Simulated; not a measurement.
# YbSi3 (AuCu3 type): the equilibrium volume

At what volume is YbSi3 (AuCu3 type) free of pressure? This structure was made by substitution into a known type, so it needn't be the compound's stable form.

Program: an electronic-structure code. Level of theory: DFT PBE, scalar-relativistic, plane waves, PAW. These are calculated values, not measurements.

## (1) Starting point

The structure is cubic, space group Pm-3m (No. 221). The conventional cell has a = 4.244 Å, b = 4.244 Å, c = 4.244 Å, α = 90.00°, β = 90.00°, γ = 90.00°. Around Yb (site symmetry m-3m) lie 12 Si at 3.00 Å. Si (site symmetry 4/mmm) is surrounded by 4 Yb at 3.00 Å and 8 Si at 3.00 Å.

Structure file:

```xyz
4
Lattice="4.2440 0.0000 0.0000 0.0000 4.2440 0.0000 0.0000 0.0000 4.2440" Properties=species:S:1:pos:R:3 pbc="T T T"
Yb    0.0000    0.0000    0.0000
Si    0.0000    2.1220    2.1220
Si    2.1220    2.1220    0.0000
Si    2.1220    0.0000    2.1220
```

## (2) At the starting volume

Contents of input.yaml:

```yaml
crystal:
  lattice:
    - [4.243982256, 0.0, 0.0]
    - [0.0, 4.243982256, 0.0]
    - [0.0, 0.0, 4.243982256]
  atoms:
    - { symbol: Yb, position: [0.0, 0.0, 0.0] }
    - { symbol: Si, position: [0.0, 0.5, 0.5] }
    - { symbol: Si, position: [0.5, 0.5, 0.0] }
    - { symbol: Si, position: [0.5, 0.0, 0.5] }
basis:
  ecutwfc: 420
  ecutrho_ratio: 4
kpoints:
  mp_grid: { grid: [8, 8, 8] }
hamiltonian:
  xc: pbe
scf:
  occupations: { method: gaussian, width: 0.05 }
output:
  forces: true
  stress: true
  eigenvalues: true
```

Run with:

```console
$ dft run input.yaml --threads 2 --pin off --max-ram 2662MiB --backend cpu --events-out ev --progress --plain --runs-dir out
```

Standard output, cut to the lines that bear on the results:

```text
Warning: RAYON_NUM_THREADS=2 ignored (pool sized by the plan → 2); use --threads N
[...]
Pseudopotentials: kind: paw
Pseudopotential: Yb, paw, valence charge 24, recommended cutoff 420 eV (normal), Yb.paw
Pseudopotential: Si, paw, valence charge 4, recommended cutoff 420 eV (normal), Si.paw
Functional definition: PBE
[...]
Crystal: 4 atoms, lattice volume = 76.440 Å³
Basis set: ecut = 420 eV, 1503 PW (Γ), exchange–correlation on 60×60×60 points (8 copies of the dense FFT grid, shifted against one another)
Bands: 22, of which v1, the nominal top of the filled ones, is band 18 counted from 1 (17 counted from 0)
Symmetry: 48 space group operations
Space group: Pm-3m (ITA 221), of the structure as read, at distance tolerance 4.2e-5 Å
k-points: 35 of 512
[...]
SCF iter   1: F=—  HF=-15702.946097 eV  |F-HF|=—  |Δ(HF+E_count)|=         —  Δρ=8.55e-3  dr2=5.26e-2  ethr=1.77e-3  ⟨swp⟩=7.3  Hψ=4225  notcnv=0
[...]
SCF iter   7: F=-15702.942328 eV  HF=-15702.942328 eV  |F-HF|=2.53e-8  |Δ(HF+E_count)|=   5.06e-8  Δρ=2.57e-6  dr2=5.41e-9  ethr=2.78e-10  ⟨swp⟩=7.8  Hψ=4561  notcnv=0
[...]
SCF converged after 7 iterations
Free energy (F): -15702.942328 eV
[...]
E sigma→0 (E₀):  -15702.940935 eV
Entropy (-TS):   -0.002786 eV (-0.696 meV/atom)
Fermi energy:    10.682140 eV
[...]
--- Forces (eV/Å), atoms counted from 1 ---
  atom   1  Yb    -0.00000000     0.00000000    -0.00000000
  atom   2  Si    -0.00000000     0.00000000    -0.00000000
  atom   3  Si    -0.00000000    -0.00000000     0.00000000
  atom   4  Si    -0.00000000    -0.00000000    -0.00000000
[...]
--- Stress (GPa, compression-positive) ---
       -7.820168      -0.000000       0.000000
       -0.000000      -7.820168      -0.000000
        0.000000       0.000000      -7.820168
  P = ⅓ Tr σ = -7.8202 GPa (-78.202 kbar)
--- Band table (eV; the first three rows and the last of 35) ---
  k-point 0: bands = ["-40.6708", "-12.9703", "-12.9703", "-12.9703", "-0.6594", "5.6514", "5.6514", "7.6319", "7.6319", "7.6319", "9.9106", "9.9106", "9.9106", "10.0492", "10.1596", "10.1596", "10.1596", "11.9483", "13.0960", "13.0960", "13.0960", "13.1176"]
[...]
```

It took 1.7 s on 2 threads of Arm Neoverse V2, shared host; peak memory 0.36 GiB.

Read off: volume 19.110 Å³/atom, pressure -7.82 GPa, a metal on this mesh.

## (3) Stepping to 18.114 Å³/atom

Edit input.yaml of step 2 so:

```diff
@@ -2,5 +2,5 @@
   lattice:
-    - [4.243982256, 0.0, 0.0]
-    - [0.0, 4.243982256, 0.0]
-    - [0.0, 0.0, 4.243982256]
+    - [4.1689095414, 0.0, 0.0]
+    - [0.0, 4.1689095414, 0.0]
+    - [0.0, 0.0, 4.1689095414]
   atoms:
```

Run with:

```console
$ dft run input.yaml --threads 2 --pin off --max-ram 2662MiB --backend cpu --events-out ev --progress --plain --runs-dir out
```

Standard output, cut to the lines that bear on the results:

```text
Warning: RAYON_NUM_THREADS=2 ignored (pool sized by the plan → 2); use --threads N
[...]
[... 4 set-up lines as earlier in the session ...]
[...]
Crystal: 4 atoms, lattice volume = 72.455 Å³
Basis set: ecut = 420 eV, 1365 PW (Γ), exchange–correlation on 60×60×60 points (8 copies of the dense FFT grid, shifted against one another)
Bands: 22, of which v1, the nominal top of the filled ones, is band 18 counted from 1 (17 counted from 0)
[... 2 set-up lines as earlier in the session ...]
k-points: 35 of 512
[...]
SCF iter   1: F=—  HF=-15703.107006 eV  |F-HF|=—  |Δ(HF+E_count)|=         —  Δρ=6.14e-3  dr2=2.27e-2  ethr=1.77e-3  ⟨swp⟩=7.3  Hψ=4248  notcnv=0
[...]
SCF iter   7: F=-15703.105462 eV  HF=-15703.105462 eV  |F-HF|=7.57e-10  |Δ(HF+E_count)|=   3.39e-8  Δρ=2.36e-6  dr2=3.66e-9  ethr=2.61e-10  ⟨swp⟩=6.1  Hψ=3882  notcnv=0
[...]
SCF converged after 7 iterations
Free energy (F): -15703.105462 eV
[...]
E sigma→0 (E₀):  -15703.104894 eV
Entropy (-TS):   -0.001137 eV (-0.284 meV/atom)
Fermi energy:    11.445907 eV
[...]
--- Forces (eV/Å), atoms counted from 1 ---
  atom   1  Yb    -0.00000000     0.00000000     0.00000000
  atom   2  Si     0.00000000     0.00000000     0.00000000
  atom   3  Si    -0.00000000    -0.00000000    -0.00000000
  atom   4  Si    -0.00000000    -0.00000000     0.00000000
[...]
--- Stress (GPa, compression-positive) ---
       -5.136870      -0.000000      -0.000000
       -0.000000      -5.136870      -0.000000
       -0.000000      -0.000000      -5.136870
  P = ⅓ Tr σ = -5.1369 GPa (-51.369 kbar)
--- Band table (eV; the first three rows and the last of 35) ---
[... band rows left out ...]
[...]
```

Run time: 1.9 s. Hardware: 2 threads of Arm Neoverse V2, shared host; peak memory 0.36 GiB.

In short: volume 18.114 Å³/atom, pressure -5.14 GPa, metallic.

## (4) Volume 16.782 Å³/atom

Edit input.yaml of step 3 so:

```diff
@@ -2,5 +2,5 @@
   lattice:
-    - [4.1689095414, 0.0, 0.0]
-    - [0.0, 4.1689095414, 0.0]
-    - [0.0, 0.0, 4.1689095414]
+    - [4.0641676455, 0.0, 0.0]
+    - [0.0, 4.0641676455, 0.0]
+    - [0.0, 0.0, 4.0641676455]
   atoms:
```

Run with:

```console
$ dft run input.yaml --threads 2 --pin off --max-ram 2662MiB --backend cpu --events-out ev --progress --plain --runs-dir out
```

Standard output, cut to the lines that bear on the results:

```text
Warning: RAYON_NUM_THREADS=2 ignored (pool sized by the plan → 2); use --threads N
[...]
[... 4 set-up lines as earlier in the session ...]
[...]
Crystal: 4 atoms, lattice volume = 67.130 Å³
Basis set: ecut = 420 eV, 1357 PW (Γ), exchange–correlation on 60×60×60 points (8 copies of the dense FFT grid, shifted against one another)
Bands: 22, of which v1, the nominal top of the filled ones, is band 18 counted from 1 (17 counted from 0)
[... 1 set-up line as earlier in the session ...]
Space group: Pm-3m (ITA 221), of the structure as read, at distance tolerance 4.1e-5 Å
k-points: 35 of 512
[...]
SCF iter   1: F=—  HF=-15703.194171 eV  |F-HF|=—  |Δ(HF+E_count)|=         —  Δρ=2.61e-3  dr2=4.46e-3  ethr=1.77e-3  ⟨swp⟩=7.1  Hψ=4203  notcnv=0
[...]
SCF iter   6: F=-15703.193874 eV  HF=-15703.193874 eV  |F-HF|=2.83e-8  |Δ(HF+E_count)|=   1.36e-8  Δρ=3.93e-6  dr2=8.49e-9  ethr=2.78e-10  ⟨swp⟩=7.5  Hψ=4538  notcnv=0
[...]
SCF converged after 6 iterations
Free energy (F): -15703.193874 eV
[...]
E sigma→0 (E₀):  -15703.193460 eV
Entropy (-TS):   -0.000828 eV (-0.207 meV/atom)
Fermi energy:    12.576671 eV
[...]
--- Forces (eV/Å), atoms counted from 1 ---
  atom   1  Yb    -0.00000000     0.00000000    -0.00000000
  atom   2  Si     0.00000000     0.00000000    -0.00000000
  atom   3  Si    -0.00000000     0.00000000    -0.00000000
  atom   4  Si    -0.00000000    -0.00000000     0.00000000
[...]
--- Stress (GPa, compression-positive) ---
        0.187026       0.000000       0.000000
       -0.000000       0.187026       0.000000
        0.000000       0.000000       0.187026
  P = ⅓ Tr σ = 0.1870 GPa (1.870 kbar)
--- Band table (eV; the first three rows and the last of 35) ---
[... band rows left out ...]
[...]
```

Run time: 1.6 s. Hardware: 2 threads of Arm Neoverse V2, shared host; peak memory 0.35 GiB.

In short: volume 16.782 Å³/atom, pressure 0.19 GPa, a metal on this mesh.

## (5) Stepping to 16.821 Å³/atom

Edit input.yaml of step 4 so:

```diff
@@ -2,5 +2,5 @@
   lattice:
-    - [4.0641676455, 0.0, 0.0]
-    - [0.0, 4.0641676455, 0.0]
-    - [0.0, 0.0, 4.0641676455]
+    - [4.0672592717, 0.0, 0.0]
+    - [0.0, 4.0672592717, 0.0]
+    - [0.0, 0.0, 4.0672592717]
   atoms:
```

Run with:

```console
$ dft run input.yaml --threads 2 --pin off --max-ram 2662MiB --backend cpu --events-out ev --progress --plain --runs-dir out
```

Standard output, cut to the lines that bear on the results:

```text
Warning: RAYON_NUM_THREADS=2 ignored (pool sized by the plan → 2); use --threads N
[...]
[... 4 set-up lines as earlier in the session ...]
[...]
Crystal: 4 atoms, lattice volume = 67.283 Å³
Basis set: ecut = 420 eV, 1357 PW (Γ), exchange–correlation on 60×60×60 points (8 copies of the dense FFT grid, shifted against one another)
Bands: 22, of which v1, the nominal top of the filled ones, is band 18 counted from 1 (17 counted from 0)
[... 2 set-up lines as earlier in the session ...]
k-points: 35 of 512
[...]
SCF iter   1: F=—  HF=-15703.194229 eV  |F-HF|=—  |Δ(HF+E_count)|=         —  Δρ=2.69e-3  dr2=4.51e-3  ethr=1.77e-3  ⟨swp⟩=7.1  Hψ=4166  notcnv=0
[...]
SCF iter   6: F=-15703.193967 eV  HF=-15703.193967 eV  |F-HF|=3.99e-8  |Δ(HF+E_count)|=   1.92e-8  Δρ=4.12e-6  dr2=9.76e-9  ethr=2.78e-10  ⟨swp⟩=7.7  Hψ=4592  notcnv=0
[...]
SCF converged after 6 iterations
Free energy (F): -15703.193967 eV
[...]
E sigma→0 (E₀):  -15703.193551 eV
Entropy (-TS):   -0.000832 eV (-0.208 meV/atom)
Fermi energy:    12.541078 eV
[...]
--- Forces (eV/Å), atoms counted from 1 ---
  atom   1  Yb    -0.00000000     0.00000000     0.00000000
  atom   2  Si     0.00000000     0.00000000    -0.00000000
  atom   3  Si    -0.00000000    -0.00000000    -0.00000000
  atom   4  Si    -0.00000000     0.00000000     0.00000000
[...]
--- Stress (GPa, compression-positive) ---
        0.000548       0.000000       0.000000
        0.000000       0.000548       0.000000
       -0.000000       0.000000       0.000548
  P = ⅓ Tr σ = 0.0005 GPa (0.005 kbar)
--- Band table (eV; the first three rows and the last of 35) ---
[... band rows left out ...]
[...]
```

It took 1.6 s on 2 threads of Arm Neoverse V2, shared host; peak memory 0.35 GiB.

Result: volume 16.821 Å³/atom, pressure 0.00 GPa, no gap.

## (6) Pressure against volume so far

| step | level | mesh | relaxed | volume (Å³/atom) | pressure (GPa) |
| --- | --- | --- | --- | --- | --- |
| 2 | PBE | 8×8×8 | nothing | 19.110 | -7.82 |
| 3 | PBE | 8×8×8 | nothing | 18.114 | -5.14 |
| 4 | PBE | 8×8×8 | nothing | 16.782 | 0.19 |
| 5 | PBE | 8×8×8 | nothing | 16.821 | 0.00 |

How the cell compares, before and after:

| cell as typed | before | after | change |
| --- | --- | --- | --- |
| a (Å) | 4.244 | 4.067 | -4.2 % |
| b (Å) | 4.244 | 4.067 | -4.2 % |
| c (Å) | 4.244 | 4.067 | -4.2 % |
| volume (Å³/atom) | 19.110 | 16.821 | -12.0 % |
| shortest distance (Å) | 3.001 | 2.876 | -4.2 % |
| space group | Pm-3m | Pm-3m | same |

## (7) Results

| quantity | value |
| --- | --- |
| volume | 16.821 Å³/atom |
| pressure | 0.00 GPa |
| conventional cell | a = 4.067 Å, b = 4.067 Å, c = 4.067 Å, α = 90.00°, β = 90.00°, γ = 90.00° |
| gap on the mesh | none (metal) |

What this shows: Over the 4 runs shown the cell moved from 19.11 to 16.82 Å³/atom, a change of -12.0 %, where the pressure is zero within 0.01 GPa. Spin polarisation wasn't allowed in this run. No U acts on the 4f shell, so its levels can lie too near the Fermi level. Spin–orbit coupling is left out, though the cell holds Yb; it splits the 4f levels.
